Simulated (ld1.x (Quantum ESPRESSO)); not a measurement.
# Tantalum: generating and testing a PAW potential

Aim: build the potential from the settings below, then test how well it stands in for the atom: other configurations, scattering, ghost states and the plane-wave cutoff that it needs.

Program: ld1.x (Quantum ESPRESSO) 7.5. Reference atom: LDA (PW92), scalar-relativistic, spherical and spin-unpolarised. All values are calculated.

## Step 1: Starting point

Typed settings, in words:

```json
{"element": "tantalum (Ta, Z = 73)", "type": "PAW", "frozen core": "[Xe] 4f14", "valence charge": "5", "reference configuration": "5d3 6s2 6p0", "partial waves": "6s (bound): rcut 2.40, rcutus 2.80 bohr; 6s channel at 1.65 Ry: rcut 2.40, rcutus 2.80 bohr; 6p (bound, empty): rcut 2.20, rcutus 2.95 bohr; 6p channel at 1.1 Ry: rcut 2.20, rcutus 2.95 bohr; 5d (bound): rcut 2.05, rcutus 3.06 bohr; 5d channel at 3.65 Ry: rcut 2.05, rcutus 3.06 bohr; 5f channel at 0.05 Ry: rcut 2.85, rcutus 3.30 bohr", "local potential": "all-electron potential smoothed inside 2.65 bohr (lloc = -1)", "core correction": "Bessel-smoothed model core inside 1.20 bohr", "augmentation charge": "BG, radius 2.25 bohr"}
```

The outer shells as boxes (Hund's rule for the drawing; the calculation is spin-unpolarised):

```
[Xe] core
4f [↑↓][↑↓][↑↓][↑↓][↑↓][↑↓][↑↓]
5d [↑ ][↑ ][↑ ][  ][  ]
6s [↑↓]
6p [  ][  ][  ]
```

An earlier all-electron run gives the scale for the radii.

All-electron outer shells of the reference configuration (LDA (PW92), scalar-relativistic, ld1.x):

```tsv
shell	level (eV)	outermost node (bohr)	outermost maximum (bohr)
5p	-39.56	0.58	1.13
4f	-24.93	–	0.44
6s	-5.61	1.32	2.74
5d	-3.78	0.65	1.58
6p	-1.48	1.59	3.89
```

## Step 2: Generation

Contents of Ta.in:

```
 &input
   title='Ta', zed=73., rel=1, dft='PW', iswitch=3,
   config='[Xe] 4f14 5d3 5f-2 6s2 6p0',
   nld=4, rlderiv=3.60, eminld=-2.0, emaxld=5.0, deld=0.02
 /
 &inputp
   pseudotype=3, lpaw=.true., tm=.true., lloc=-1, rcloc=2.65,
   nlcc=.true., new_core_ps=.true., rcore=1.20,
   which_augfun='BG', rmatch_augfun=2.25,
   file_pseudopw='Ta.UPF', file_wfcaegen='ae.wfc', file_wfcncgen='nc.wfc', file_beta='beta', file_chi='chi', file_wfcusgen='us.wfc'
 /
7
6S  1  0   2.00   0.00  2.40  2.80  0.0
6S  1  0   0.00   1.65  2.40  2.80  0.0
6P  2  1   0.00   0.00  2.20  2.95  0.0
6P  2  1   0.00   1.10  2.20  2.95  0.0
5D  3  2   3.00   0.00  2.05  3.06  0.0
5D  3  2   0.00   3.65  2.05  3.06  0.0
5F  4  3  -2.00   0.05  2.85  3.30  0.0
 &test
   configts(1)='5d3 6s2 6p0'
 /
```

The run is started by

```bash
$ ld1.x < Ta.in > Ta.out
```

Output in Ta.out (without the banner and most projector matrices):

```text
     Program LD1 v.7.5

     !!!!!!!!!!!!!!!!!!! WARNING !!!!!!!!!!!!!!!!!!!!!!!
     Message from routine ld1_readin:
     US requires at least two energies per channel 5F
     !!!!!!!!!!!!!!!!!!!!!!!!!!!!!!!!!!!!!!!!!!!!!!!!!!!
     --------------------------- All-electron run ----------------------------

     Ta
     scalar relativistic calculation

     atomic number is 73.00
     dft =PW   lsd =0 sic =0 latt =0  beta=0.20 tr2=1.0E-14
     Exchange-correlation= PW
                           (   1   4   0   0   0   0   0)
     mesh =1273 r(mesh) = 100.43799 a.u. xmin = -7.00 dx = 0.01250
     1 Ry =  13.60569312 eV, c = 137.03599908

     n l     nl                  e(Ry)          e(Ha)          e(eV)
     1 0     1S 1( 2.00)     -4947.5398     -2473.7699    -67314.7087
     2 0     2S 1( 2.00)      -850.1241      -425.0620    -11566.5271
     2 1     2P 1( 6.00)      -745.2653      -372.6327    -10139.8511
     3 0     3S 1( 2.00)      -194.7097       -97.3548     -2649.1598
     3 1     3P 1( 6.00)      -163.5274       -81.7637     -2224.9032
     4 0     4S 1( 2.00)       -39.6482       -19.8241      -539.4406
     4 1     4P 1( 6.00)       -29.4148       -14.7074      -400.2083
     3 2     3D 1(10.00)      -127.0837       -63.5419     -1729.0623
     5 0     5S 1( 2.00)        -5.3797        -2.6898       -73.1939
     5 1     5P 1( 6.00)        -2.9078        -1.4539       -39.5624
     4 2     4D 1(10.00)       -16.3167        -8.1584      -222.0007
     4 3     4F 1(14.00)        -1.8323        -0.9161       -24.9291
     5 2     5D 1( 3.00)        -0.2780        -0.1390        -3.7826
     6 0     6S 1( 2.00)        -0.4125        -0.2063        -5.6128
     6 1     6P 1( 0.00)        -0.1086        -0.0543        -1.4776

     final scf error:  5.7E-15 reached in  28 iterations

     Etot =  -31190.686556 Ry,  -15595.343278 Ha, -424370.909575 eV

     Ekin =   34267.194789 Ry,   17133.597395 Ha,  466228.936487 eV
     Encl =  -77054.235845 Ry,  -38527.117922 Ha,-1048376.286730 eV
     Eh   =   12208.120285 Ry,    6104.060143 Ha,  166099.938211 eV
     Exc  =    -611.765786 Ry,    -305.882893 Ha,   -8323.497542 eV

     normalization and overlap integrals

     s(1S/1S) =  1.000000  <r> =   0.0187  <r2> =    0.0005  r(max) =   0.0116
     s(2S/2S) =  1.000000  <r> =   0.0790  <r2> =    0.0074  r(max) =   0.0670
     s(2P/2P) =  1.000000  <r> =   0.0706  <r2> =    0.0061  r(max) =   0.0549
     s(3S/3S) =  1.000000  <r> =   0.2050  <r2> =    0.0480  r(max) =   0.1891
     s(3P/3P) =  1.000000  <r> =   0.2050  <r2> =    0.0487  r(max) =   0.1868
     s(4S/4S) =  1.000000  <r> =   0.4590  <r2> =    0.2379  r(max) =   0.4315
     s(4P/4P) =  1.000000  <r> =   0.4880  <r2> =    0.2710  r(max) =   0.4480
     s(3D/3D) =  1.000000  <r> =   0.1857  <r2> =    0.0404  r(max) =   0.1510
     s(5S/5S) =  1.000000  <r> =   1.0994  <r2> =    1.3599  r(max) =   0.9847
     s(5P/5P) =  1.000000  <r> =   1.2942  <r2> =    1.9043  r(max) =   1.1298
     s(4D/4D) =  1.000000  <r> =   0.5233  <r2> =    0.3177  r(max) =   0.4593
     s(4F/4F) =  1.000000  <r> =   0.6394  <r2> =    0.5211  r(max) =   0.4424
     s(5D/5D) =  1.000000  <r> =   2.2470  <r2> =    6.2421  r(max) =   1.5833
     s(6S/6S) =  1.000000  <r> =   3.2789  <r2> =   12.2730  r(max) =   2.7443
     s(6P/6P) =  1.000000  <r> =   4.8466  <r2> =   27.4024  r(max) =   3.8944

     ------------------------ End of All-electron run ------------------------

     --------------------- Generating PAW atomic setup --------------------

      Generating local potential from pseudized AE potential:
      Matching radius rcloc =   2.6500

      Local pseudo, rcloc= 2.677 Estimated cut-off energy=     3.45 Ry

      Computing core charge for nlcc:

       r > 1.20 : true rho core
      Core charge pseudized with two Bessel functions
      Integrated core pseudo-charge :  20.02
      Wfc-us  6S rcutus= 2.814  Estimated cut-off energy=     5.66 Ry
      Wfc-us  6S rcutus= 2.814  Estimated cut-off energy=     9.92 Ry
      Wfc-us  6P rcutus= 2.958  Estimated cut-off energy=     8.07 Ry
      Wfc-us  6P rcutus= 2.958  Estimated cut-off energy=     9.83 Ry
      Wfc-us  5D rcutus= 3.033  Estimated cut-off energy=    12.71 Ry
      Wfc-us  5D rcutus= 3.033  Estimated cut-off energy=    15.24 Ry
      Wfc-us  5F rcutus= 3.269  Estimated cut-off energy=    13.09 Ry

     Required augmentation: BG   radius:    2.250000
     Message from routine us2paw:
     WARNING: using Bloechl style augmentation functions is not a good idea, as analytical overlap are not implemented in pwscf: use BESSEL or GAUSS instead.
     Message from routine us2paw:
     WARNING: using Bloechl style augmentation functions is not a good idea, as analytical overlap are not implemented in pwscf: use BESSEL or GAUSS instead.
     Message from routine us2paw:
     WARNING: using Bloechl style augmentation functions is not a good idea, as analytical overlap are not implemented in pwscf: use BESSEL or GAUSS instead.
     Message from routine us2paw:
     WARNING: using Bloechl style augmentation functions is not a good idea, as analytical overlap are not implemented in pwscf: use BESSEL or GAUSS instead.
     [... 1 repeated line left out ...]
     WARNING: using Bloechl style augmentation functions is not a good idea, as analytical overlap are not implemented in pwscf: use BESSEL or GAUSS instead.
     [... 1 repeated line left out ...]
     WARNING: using Bloechl style augmentation functions is not a good idea, as analytical overlap are not implemented in pwscf: use BESSEL or GAUSS instead.
     [... 1 repeated line left out ...]
     WARNING: using Bloechl style augmentation functions is not a good idea, as analytical overlap are not implemented in pwscf: use BESSEL or GAUSS instead.
     [... 1 repeated line left out ...]
     WARNING: using Bloechl style augmentation functions is not a good idea, as analytical overlap are not implemented in pwscf: use BESSEL or GAUSS instead.
     [... 1 repeated line left out ...]
     WARNING: using Bloechl style augmentation functions is not a good idea, as analytical overlap are not implemented in pwscf: use BESSEL or GAUSS instead.
     [... 1 repeated line left out ...]
     WARNING: using Bloechl style augmentation functions is not a good idea, as analytical overlap are not implemented in pwscf: use BESSEL or GAUSS instead.
     [... 1 repeated line left out ...]
     WARNING: using Bloechl style augmentation functions is not a good idea, as analytical overlap are not implemented in pwscf: use BESSEL or GAUSS instead.
     [... 1 repeated line left out ...]
     WARNING: using Bloechl style augmentation functions is not a good idea, as analytical overlap are not implemented in pwscf: use BESSEL or GAUSS instead.
     [... 1 repeated line left out ...]
     WARNING: using Bloechl style augmentation functions is not a good idea, as analytical overlap are not implemented in pwscf: use BESSEL or GAUSS instead.
     [... 1 repeated line left out ...]
     WARNING: using Bloechl style augmentation functions is not a good idea, as analytical overlap are not implemented in pwscf: use BESSEL or GAUSS instead.
     [... 1 repeated line left out ...]
     WARNING: using Bloechl style augmentation functions is not a good idea, as analytical overlap are not implemented in pwscf: use BESSEL or GAUSS instead.
     [... 1 repeated line left out ...]
     WARNING: using Bloechl style augmentation functions is not a good idea, as analytical overlap are not implemented in pwscf: use BESSEL or GAUSS instead.
     [... 1 repeated line left out ...]
     WARNING: using Bloechl style augmentation functions is not a good idea, as analytical overlap are not implemented in pwscf: use BESSEL or GAUSS instead.
     [... 1 repeated line left out ...]
     WARNING: using Bloechl style augmentation functions is not a good idea, as analytical overlap are not implemented in pwscf: use BESSEL or GAUSS instead.
     [... 1 repeated line left out ...]
     WARNING: using Bloechl style augmentation functions is not a good idea, as analytical overlap are not implemented in pwscf: use BESSEL or GAUSS instead.
     [... 1 repeated line left out ...]
     WARNING: using Bloechl style augmentation functions is not a good idea, as analytical overlap are not implemented in pwscf: use BESSEL or GAUSS instead.
     [... 1 repeated line left out ...]
     WARNING: using Bloechl style augmentation functions is not a good idea, as analytical overlap are not implemented in pwscf: use BESSEL or GAUSS instead.
     [... 1 repeated line left out ...]
     WARNING: using Bloechl style augmentation functions is not a good idea, as analytical overlap are not implemented in pwscf: use BESSEL or GAUSS instead.
     [... 1 repeated line left out ...]
     WARNING: using Bloechl style augmentation functions is not a good idea, as analytical overlap are not implemented in pwscf: use BESSEL or GAUSS instead.
     [... 1 repeated line left out ...]
     WARNING: using Bloechl style augmentation functions is not a good idea, as analytical overlap are not implemented in pwscf: use BESSEL or GAUSS instead.
     [... 1 repeated line left out ...]
     WARNING: using Bloechl style augmentation functions is not a good idea, as analytical overlap are not implemented in pwscf: use BESSEL or GAUSS instead.
     [... 1 repeated line left out ...]
     WARNING: using Bloechl style augmentation functions is not a good idea, as analytical overlap are not implemented in pwscf: use BESSEL or GAUSS instead.
     [... 1 repeated line left out ...]
     WARNING: using Bloechl style augmentation functions is not a good idea, as analytical overlap are not implemented in pwscf: use BESSEL or GAUSS instead.
     [... 1 repeated line left out ...]
     WARNING: using Bloechl style augmentation functions is not a good idea, as analytical overlap are not implemented in pwscf: use BESSEL or GAUSS instead.
     [... 1 repeated line left out ...]
     WARNING: using Bloechl style augmentation functions is not a good idea, as analytical overlap are not implemented in pwscf: use BESSEL or GAUSS instead.
     Gaussians generated with zeta:     6.530864

     Estimated PAW energy = -617.012215 Ryd

     The PAW screened D coefficients
     0.69506     0.77242     0.00000     0.00000     0.00000     0.00000
     0.00000
     0.77242     0.90876     0.00000     0.00000     0.00000     0.00000
     0.00000
     0.00000     0.00000     0.10335     0.18845     0.00000     0.00000
     0.00000
     0.00000     0.00000     0.18845     0.33869     0.00000     0.00000
     0.00000
     0.00000     0.00000     0.00000     0.00000    -0.43054     0.13102
     0.00000
     0.00000     0.00000     0.00000     0.00000     0.13102     0.51416
     0.00000
     0.00000     0.00000     0.00000     0.00000     0.00000     0.00000
    -0.00223

     The PAW descreened D coefficients (US)
     0.20064     0.20735     0.00000     0.00000     0.00000     0.00000
     0.00000
     0.20735     0.27043     0.00000     0.00000     0.00000     0.00000
     0.00000
     0.00000     0.00000     0.15375     0.20748     0.00000     0.00000
     0.00000
     0.00000     0.00000     0.20748     0.27295     0.00000     0.00000
     0.00000
     0.00000     0.00000     0.00000     0.00000     1.43106     1.46344
     0.00000
     0.00000     0.00000     0.00000     0.00000     1.46344     0.90108
     0.00000
     0.00000     0.00000     0.00000     0.00000     0.00000     0.00000
     0.00737

     ------------------- End of pseudopotential generation -------------------

     [... the all-electron block is printed once more ...]


     Computing logarithmic derivative in   3.59057
     Computing logarithmic derivative in   3.59057
     Computing the partial wave expansion
     R is outside the sphere for l=    0 j= 0.00
     R is outside the sphere for l=    0 j= 0.00
     R is outside the sphere for l=    1 j= 0.00
     R is outside the sphere for l=    1 j= 0.00
     R is outside the sphere for l=    2 j= 0.00
     R is outside the sphere for l=    2 j= 0.00
     R is outside the sphere for l=    3 j= 0.00

     ---------------------- Testing the pseudopotential ----------------------

     Ta
     scalar relativistic calculation

     atomic number is 73.00   valence charge is  5.00
     dft = SLA  PW   NOGX NOGC   lsd =0 sic =0 latt =0  beta=0.20 tr2=1.0E-14
     mesh =1273 r(mesh) = 100.43799 xmin = -7.00 dx = 0.01250

     n l     nl             e AE (Ry)        e PS (Ry)    De AE-PS (Ry)
     3 2     5D   1( 3.00)       -0.27802       -0.27802        0.00000
     1 0     6S   1( 2.00)       -0.41253       -0.41253        0.00000
     2 1     6P   1( 0.00)       -0.10860       -0.10860       -0.00000

     eps = 5.0E-15  iter =  3

     Etot =  -31190.686556 Ry,  -15595.343278 Ha, -424370.909575 eV
     Etotps =  -617.012217 Ry,    -308.506109 Ha,   -8394.878881 eV

     Ekin =      30.342743 Ry,      15.171371 Ha,     412.834048 eV
     Encl =     -44.155289 Ry,     -22.077645 Ha,    -600.763319 eV
     Ehrt =       8.566114 Ry,       4.283057 Ha,     116.547914 eV
     Ecxc =    -611.765784 Ry,    -305.882892 Ha,   -8323.497525 eV
     (Ecc =     -38.678717 Ry,     -19.339358 Ha,    -526.250751 eV)

     ---------------------- End of pseudopotential test ----------------------
```

Run time: 2.7 s. Hardware: 1 thread of Neoverse-V1, shared host. (Generation and the later configuration tests together.)

Partial waves on a coarse radial grid (AE all-electron, PS pseudo):

| r (bohr) | 5d AE | 5d PS |
| --- | --- | --- |
| 0.165 | 0.1372 | 0.0012 |
| 0.330 | -0.2613 | 0.0097 |
| 0.495 | -0.2364 | 0.0313 |
| 0.660 | 0.0183 | 0.0695 |
| 0.825 | 0.2779 | 0.1252 |
| 0.990 | 0.4732 | 0.1957 |
| 1.155 | 0.5993 | 0.2760 |
| 1.320 | 0.6698 | 0.3589 |
| 1.485 | 0.7002 | 0.4368 |
| 1.650 | 0.7032 | 0.5026 |
| 1.815 | 0.6884 | 0.5510 |
| 1.980 | 0.6626 | 0.5789 |
| 2.145 | 0.6304 | 0.5865 |
| 2.310 | 0.5948 | 0.5761 |
| 2.475 | 0.5579 | 0.5523 |
| 2.640 | 0.5210 | 0.5203 |
| 2.805 | 0.4849 | 0.4851 |
| 2.970 | 0.4502 | 0.4502 |
| 3.135 | 0.4171 | 0.4171 |
| 3.300 | 0.3857 | 0.3857 |
| 3.465 | 0.3562 | 0.3562 |
| 3.630 | 0.3286 | 0.3286 |
| 3.795 | 0.3028 | 0.3028 |
| 3.960 | 0.2788 | 0.2788 |
| 4.125 | 0.2565 | 0.2565 |
| 4.290 | 0.2358 | 0.2358 |

[end of part 1 of 2]
